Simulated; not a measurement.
Program: an electronic-structure code.

Input:

```yaml
crystal:
  lattice:
    - [6.39, 0.0, 0.0]
    - [-3.195, 5.533902, 0.0]
    - [0.0, 0.0, 17.49701]
  atoms:
    - { symbol: Zn, position: [0.1666667, 0.3333333, 0.0571526] }
    - { symbol: Zn, position: [0.34984545, 0.17100611, 0.21814022] }
    - { symbol: O, position: [0.17507551, 0.33847276, 0.17633175] }
    - { symbol: O, position: [0.46668807, 0.38647805, 0.31361644], spin: -0.3 }
    - { symbol: Zn, position: [0.1666667, 0.8333333, 0.0571526] }
    - { symbol: Zn, position: [0.33392961, 0.67497141, 0.20516133] }
    - { symbol: O, position: [0.15801357, 0.84272171, 0.17238175] }
    - { symbol: O, position: [0.4157904, 0.91614482, 0.29122462], spin: 0.07 }
    - { symbol: Zn, position: [0.6666667, 0.3333333, 0.0571526] }
    - { symbol: Zn, position: [0.83618134, 0.1583523, 0.20685759] }
    - { symbol: O, position: [0.67112135, 0.32341102, 0.16786751] }
    - { symbol: O, position: [0.81559336, 0.11683331, 0.31919432], spin: 0.19 }
    - { symbol: Zn, position: [0.6666667, 0.8333333, 0.0571526] }
    - { symbol: Zn, position: [0.8280744, 0.65466969, 0.20641891] }
    - { symbol: O, position: [0.66753656, 0.82564154, 0.16774591] }
    - { symbol: O, position: [0.68829343, 0.57220074, 0.31167353], spin: -0.3 }
    - { symbol: O, position: [0.59149504, 0.97614246, 0.34599836], spin: 0.24 }
magnetization:
  spin_polarized: true
basis:
  ecutwfc: 420.0
kpoints:
  mp_grid: { grid: [3, 3, 1] }
hamiltonian:
  xc: pbesol
  pseudopotentials: { kind: paw, paw: { folder: soft_1 } }
scf:
  occupations: { method: fermi_dirac, width: 0.05 }
  lower_state_search: "off"
  max_iter: 88
neb:
  images: 3
  f_tol: 0.05
  max_iterations: 8
  order_check: false
  constraints: [{ sites: [0, 4, 8, 12] }]
  final_atoms:
    - { symbol: Zn, position: [0.1666667, 0.3333333, 0.0571526] }
    - { symbol: Zn, position: [0.33392962, 0.17497144, 0.20516133] }
    - { symbol: O, position: [0.15801358, 0.34272174, 0.17238175] }
    - { symbol: O, position: [0.41579041, 0.41614485, 0.29122462] }
    - { symbol: Zn, position: [0.1666667, 0.8333333, 0.0571526] }
    - { symbol: Zn, position: [0.34984546, 0.67100614, 0.21814022] }
    - { symbol: O, position: [0.17507552, 0.83847279, 0.17633175] }
    - { symbol: O, position: [0.46668808, 0.88647808, 0.31361644] }
    - { symbol: Zn, position: [0.6666667, 0.3333333, 0.0571526] }
    - { symbol: Zn, position: [0.82807441, 0.15466972, 0.20641891] }
    - { symbol: O, position: [0.66753657, 0.32564157, 0.16774591] }
    - { symbol: O, position: [0.68829344, 0.07220077, 0.31167353] }
    - { symbol: Zn, position: [0.6666667, 0.8333333, 0.0571526] }
    - { symbol: Zn, position: [0.83618135, 0.65835233, 0.20685759] }
    - { symbol: O, position: [0.67112136, 0.82341105, 0.16786751] }
    - { symbol: O, position: [0.81559337, 0.61683334, 0.31919432] }
```

Run as:

```bash
$ dft run input.yaml --threads 4 --pin off --max-ram 10240MiB --backend cpu --events-out ev --progress --plain --runs-dir out
```

Task: What happens when this is run?

Result: The input was rejected before any iteration.

```
Error: invalid value for `neb.final_atoms`: lists 16 atoms but crystal.atoms has 17 — the final endpoint must contain the same atoms in the same order
```

The PBEsol path search behind this (17 atoms in its input) lasted 0.02 s of wall time on 4 threads of Arm Neoverse V2. The host was shared, and the program was a development build.
